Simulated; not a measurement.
**AlGeH5 (singlet): the correlation ladder at distance Al2–H7 = 2.981 Å, cc-pVDZ**

An exercise on one series of results from a longer session: the logs are not shown, and one member is left open.

Method: cc-pVDZ, core rule «outside noble gas», up to 19 orbitals frozen; program: unnamed code, Gaussian basis.

To be run: UHF; CCSD(T) on RHF; CCSD(T) on UHF; BCCD(T) on RHF; CISD; CCSDT(Q) on RHF; CASSCF and NEVPT2, 2 electrons in 2 orbitals; CASSCF and NEVPT2, 8 electrons in 8 orbitals.

26 further runs of the same task are left out: 1 for a mislabelled method, 18 that didn't finish, 7 set aside as unsound or not needed.

## What is computed

The geometry derives from a PBE0/def2-TZVP stationary point (not a proven minimum). One bond is set to the value named and the two fragments are kept rigid. No spin-orbit coupling is included. The filled d shell of Ge may be among the frozen orbitals whatever the setting's name suggests; the logs give the count.

7 atoms, charge 0, spin multiplicity 1.

Atoms are counted from 1 here; the program's logs count them from 0.

Bond lengths: Ge1–Al2 2.479 Å, Ge1–H3 1.541 Å, Ge1–H4 1.543 Å, Ge1–H5 1.543 Å, Al2–H6 1.588 Å. Angles: Al2–Ge1–H3 113.9°, Al2–Ge1–H4 111.3°, Al2–Ge1–H5 111.3°, H3–Ge1–H4 106.9°, H3–Ge1–H5 106.9°, H4–Ge1–H5 106.0°, Ge1–Al2–H6 121.3°.

As a file:

```
Ge    0.0000    0.0126    0.6920
Al    0.0000    0.0127   -1.7867
H     0.0000    1.4207    1.3169
H     1.2327   -0.7271    1.2530
H    -1.2327   -0.7271    1.2530
H     0.0000    1.3699   -2.6108
H     0.0000   -2.5832   -3.2523
```

Set-up of the first run:

The input, in.yaml:

```yaml
crystal:
  periodic: [false, false, false]
  atoms:
    - {symbol: Ge, position_ang: [0.000000, 0.012580, 0.691976]}
    - {symbol: Al, position_ang: [0.000000, 0.012706, -1.786737]}
    - {symbol: H, position_ang: [0.000000, 1.420706, 1.316910]}
    - {symbol: H, position_ang: [1.232737, -0.727070, 1.253047]}
    - {symbol: H, position_ang: [-1.232737, -0.727070, 1.253047]}
    - {symbol: H, position_ang: [0.000000, 1.369856, -2.610766]}
    - {symbol: H, position_ang: [0.000000, -2.583168, -3.252275]}
basis:
  gaussian: {orbitals: cc-pVDZ}
magnetization: {spin_polarized: true, initial_magnetization: 0}
hamiltonian: {xc: hf}
output: {orbitals: {seedname: orbitals}}
```

Launch:

```sh
$ dft run in.yaml --threads 1 --pin off --events-out ev --progress --plain --max-ram 2393MiB
```

Among the steps run: UHF; CCSD(T) on RHF; CCSD(T) on UHF; BCCD(T) on RHF; CISD; CCSDT(Q) on RHF; CASSCF and NEVPT2, 2 electrons in 2 orbitals; CASSCF and NEVPT2, 8 electrons in 8 orbitals.

One of the session's tables, all rows but one given; the rest of the session is left out.

```
         method  from RCCSDT(Q) (meV)
            RHF               +6708.3
            UHF               +5818.7
           RMP2                     ?
           UMP2               +1681.4
           CISD               +1095.8
          RCCSD                +262.7
          UCCSD                +283.3
       RCCSD(T)                 +51.6
       UCCSD(T)                +103.9
        BCCD(T)                 +56.4
         RCCSDT                 +11.5
      RCCSDT(Q)                     0
    CASSCF pair               +5342.6
    NEVPT2 pair               +1260.3
CASSCF frontier               +4153.8
NEVPT2 frontier               +1246.7
```

**Question.** Estimate the row for RMP2.

The run gave: from RCCSDT(Q) (meV): +1876.0. In the column «from RCCSDT(Q) (meV)» it lies between UMP2 (+1681.4) and CASSCF frontier (+4153.8).

Run times: 8 timed runs behind this (inputs of 7 atoms) took 1.6 to 21 s of wall time each (median 2.8 s), on one thread of Arm Neoverse V2. Among them: BCCD(T)/cc-pVDZ, 1.8 s; CCSD(T)/cc-pVDZ (2 runs), 1.6 to 11 s each; CCSDT(Q)/cc-pVDZ, 21 s. This isn't a like-for-like benchmark. The hosts were shared with other jobs. The program was a development build.
